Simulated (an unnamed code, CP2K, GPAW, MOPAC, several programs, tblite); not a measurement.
**Al2BiSb (ordering on zincblende) from semi-empirical methods to plane-wave DFT**

Al2BiSb, ordered on the zincblende lattice (I-42d) with 8 atoms a cell, relaxed with r2SCAN in the unnamed code, was computed with several methods. The symmetry is I-42d (No. 122, tetragonal); conventional cell a = 6.271 Å, c = 12.532 Å, 30.80 Å³ an atom. Sb has 4 Al at 2.68 Å; Al has 2 Sb at 2.68 Å and 2 Bi at 2.75 Å; Bi has 4 Al at 2.75 Å. The calculation is spin-unpolarised, and the structure need not be a phase that has been made.

```
Sb Al Bi
1.0
    -3.13526    3.13526    6.26620
     3.13526   -3.13526    6.26620
     3.13526    3.13526   -6.26620
Sb Al Bi
2 4 2
Direct
  0.00000 0.00000 0.00000
  0.25000 0.75000 0.50000
  0.62500 0.63414 0.50914
  0.88414 0.37500 0.00914
  0.12500 0.11586 0.49086
  0.36586 0.87500 0.99086
  0.50000 0.50000 0.00000
  0.75000 0.25000 0.50000
```

Gaps and times are for a single point on this cell; volume and bulk modulus come from each method's own relaxation or energy curve at fixed shape, which is too stiff where a cell has free coordinates or axes. Times are rough, from shared hosts (Intel Xeon 6975P-C), and each method has its own mesh and cell size. A dagger marks a closed or tiny gap in a crystal that DFT finds insulating: a failure of the method or a wrong SCF state. A double dagger marks a value from a curve with shape and coordinates held. PM7 (MOPAC): levels, charges or heat of formation failed a check of plausibility, so no values are given. PM7 (MOPAC), GFN1-xTB (tblite) treat a cluster of cells at its zone centre, which samples few k points: where these miss a band edge, the gap comes out too large for that reason alone. Gaps from k meshes are read at a limited set of points (mesh, symmetry points, PBE's band edges), so each method's own least gap may be somewhat smaller. xTB and the PM methods were fitted mostly to molecules, and can miss a solid's gap by electronvolts. Minimal bases can be far off for gaps. GLLB-SC's gap includes the derivative discontinuity. d marks a direct gap, i an indirect one (no mark: not told apart), a dash a value that wasn't computed or didn't pass its checks.

```json
{"method": "light PBE (260 eV, its own mesh)", "kind": "light plane-wave", "gap (eV)": "0.44 d", "own volume (Å³/atom)": "–", "bulk modulus (GPa)": "–", "atoms computed": "8", "processor time": "2.7 s"}
{"method": "GFN1-xTB (tblite)", "kind": "tight binding", "gap (eV)": "0.08†", "own volume (Å³/atom)": "30.30‡", "bulk modulus (GPa)": "49‡", "atoms computed": "64", "processor time": "–"}
{"method": "PBE", "kind": "semilocal", "gap (eV)": "0.53 d", "own volume (Å³/atom)": "31.64", "bulk modulus (GPa)": "44‡", "atoms computed": "8", "processor time": "19 s"}
{"method": "PBE/SZV (CP2K)", "kind": "small basis", "gap (eV)": "0.76 d", "own volume (Å³/atom)": "32.00‡", "bulk modulus (GPa)": "49‡", "atoms computed": "8", "processor time": "–"}
{"method": "r2SCAN", "kind": "semilocal", "gap (eV)": "1.03 d", "own volume (Å³/atom)": "30.80", "bulk modulus (GPa)": "50‡", "atoms computed": "8", "processor time": "39 s"}
{"method": "PBE/DZVP (CP2K)", "kind": "small basis", "gap (eV)": "0.64 d", "own volume (Å³/atom)": "31.72‡", "bulk modulus (GPa)": "44‡", "atoms computed": "8", "processor time": "–"}
{"method": "PM7 (MOPAC)", "kind": "semi-empirical", "gap (eV)": "–", "own volume (Å³/atom)": "–", "bulk modulus (GPa)": "–", "atoms computed": "64", "processor time": "–"}
{"method": "GLLB-SC (GPAW)", "kind": "model potential", "gap (eV)": "1.38", "own volume (Å³/atom)": "–", "bulk modulus (GPa)": "–", "atoms computed": "8", "processor time": "–"}
```

Against r2SCAN (1.03 eV) and with closed or daggered gaps left aside, the nearest gap at the points sampled is that of PBE/SZV (CP2K) (-0.27 eV) and the farthest that of light PBE (260 eV, its own mesh) (-0.59 eV). r2SCAN is only a yardstick of convenience: semilocal gaps usually lie below measured ones, which GLLB-SC and hybrids aim to mend.

Volumes against r2SCAN's: PBE +2.7 %.

Runs without a result: GFN2-xTB (tblite) (single point).

Spin-orbit coupling is left out; in compounds of Pb, Bi, Tl or Hg it can lower a gap by up to about 1 eV, split its edges or invert the bands.
